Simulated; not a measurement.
**WO (nonet): trial inputs and their diagnosis**

3 inputs are run for WO (nonet) as typed; the log has to tell whether the result can be used and what must change.

Method: the settings change from run to run; program: unnamed code, Gaussian basis.

17 further runs of the same task are left out: 2 for a known fault of the program, 5 that didn't finish, 10 set aside as unsound or not needed. Runs told in other sessions of the task aren't counted.

## (1) The geometry

The geometry is a PBE0/def2-TZVP stationary point (not a proven minimum) of the parent state, kept for this charge and spin. No spin-orbit coupling is included. Elements past krypton take def2 core potentials.

2 atoms, charge 0, spin multiplicity 9.

Atoms are counted from 1 here; the program's logs count them from 0.

Bond lengths: W1–O2 1.995 Å.

As a file:

```xyz
2
OW
W     0.0000    0.0000    0.0000
O     0.0000    0.0000    1.9946
```

## (2) Attempt 1

File in.yaml:

```yaml
crystal:
  periodic: [false, false, false]
  atoms:
    - {symbol: W, position_ang: [0.000000, 0.000000, 0.000000]}
    - {symbol: O, position_ang: [0.000000, 0.000000, 1.994600]}
basis:
  gaussian: {orbitals: def2-SVP}
magnetization: {spin_polarized: false, initial_magnetization: 8}
correlation: {method: fic_mrcisd_q, electrons: valence}
output: {forces: true}
```

Launch:

```sh
dft run in.yaml --threads 1 --pin off --events-out ev --progress --plain --max-ram 2393MiB
```

Log:

```text
Error: this correlation method needs an active space: name one as the reference
```

It took 0.03 s on 1 thread of Arm Neoverse V1, shared host.

Diagnosis: The run was refused. This method needs an active space and has none. Fix: add an active_space block.

## (3) Attempt 2

File in.yaml:

```yaml
crystal:
  periodic: [false, false, false]
  atoms:
    - {symbol: W, position_ang: [0.000000, 0.000000, 0.000000]}
    - {symbol: O, position_ang: [0.000000, 0.000000, 1.994600]}
basis:
  gaussian: {orbitals: def2-SVP, point_charges: [{charge: 0.50, position_ang: [3.531, -0.074, -0.040]}]}
magnetization: {spin_polarized: false, initial_magnetization: 8}
hamiltonian: {xc: {name: r2SCAN}}
correlation: {method: mrci, electrons: outside_noble_gas}
output: {forces: true}
```

Same command.

Log:

```text
Error: YAML parse error: error: line 10 column 23: unknown variant `mrci`, expected one of mp2, rpa, ccsd, ccsd_t, bccd, bccd_t, ccsdt, ccsdt_q, ccsdt_q_b, ccsdtq, fci, sc_nevpt2, fic_nevpt4_sd, fic_mrcisd_q, fic_mrcisd_q_relaxed
  --> <input>:10:23
   |
 8 | magnetization: {spin_polarized: false, initial_magnetization: 8}
 9 | hamiltonian: {xc: {name: r2SCAN}}
10 | correlation: {method: mrci, electrons: outside_noble_gas}
   |                       ^ unknown variant `mrci`, expected one of mp2, rpa, ccsd, ccsd_t, bccd, bccd_t, ccsdt, ccsdt_q, ccsdt_q_b, ccsdtq, fci, sc_nevpt2, fic_nevpt4_sd, fic_mrcisd_q, fic_mrcisd_q_relaxed
11 | output: {forces: true}
   |
```

It took 0.03 s on 1 thread of Arm Neoverse V1, shared host.

Diagnosis: The run was refused. The method's name isn't one that the program knows. Cure: name one from the list in the message.

## (4) Attempt 3

File in.yaml:

```yaml
crystal:
  periodic: [false, false, false]
  atoms:
    - {symbol: W, position_ang: [0.000000, 0.000000, 0.000000]}
    - {symbol: O, position_ang: [0.000000, 0.000000, 1.994600]}
basis:
  gaussian: {orbitals: def2-SVP}
magnetization: {spin_polarized: false, initial_magnetization: 9}
correlation: {method: ccsd, electrons: outside_noble_gas}
scf: {lower_state_search: full}
```

Same command.

Log:

```text
Error: a molecule whose nuclei and cores have a total charge of 22 cannot have a net charge of 0 together with 9 unpaired electrons
```

Wall time 0.03 s (1 thread of Arm Neoverse V1, shared host).

Diagnosis: The run was refused. The number of unpaired electrons doesn't fit the electron count. To mend it, make charge and initial_magnetization agree.

## (5) Summary

| attempt | level | ended | cause | time |
| --- | --- | --- | --- | --- |
| 1 | 'fic_mrcisd_q'/def2-SVP | refused | this method needs an active space and has none | 0.03 s |
| 2 | 'mrci'/def2-SVP | refused | the method's name isn't one that the program knows | 0.03 s |
| 3 | CCSD on ROHF/def2-SVP | refused | the number of unpaired electrons doesn't fit the electron count | 0.03 s |

3 refused.
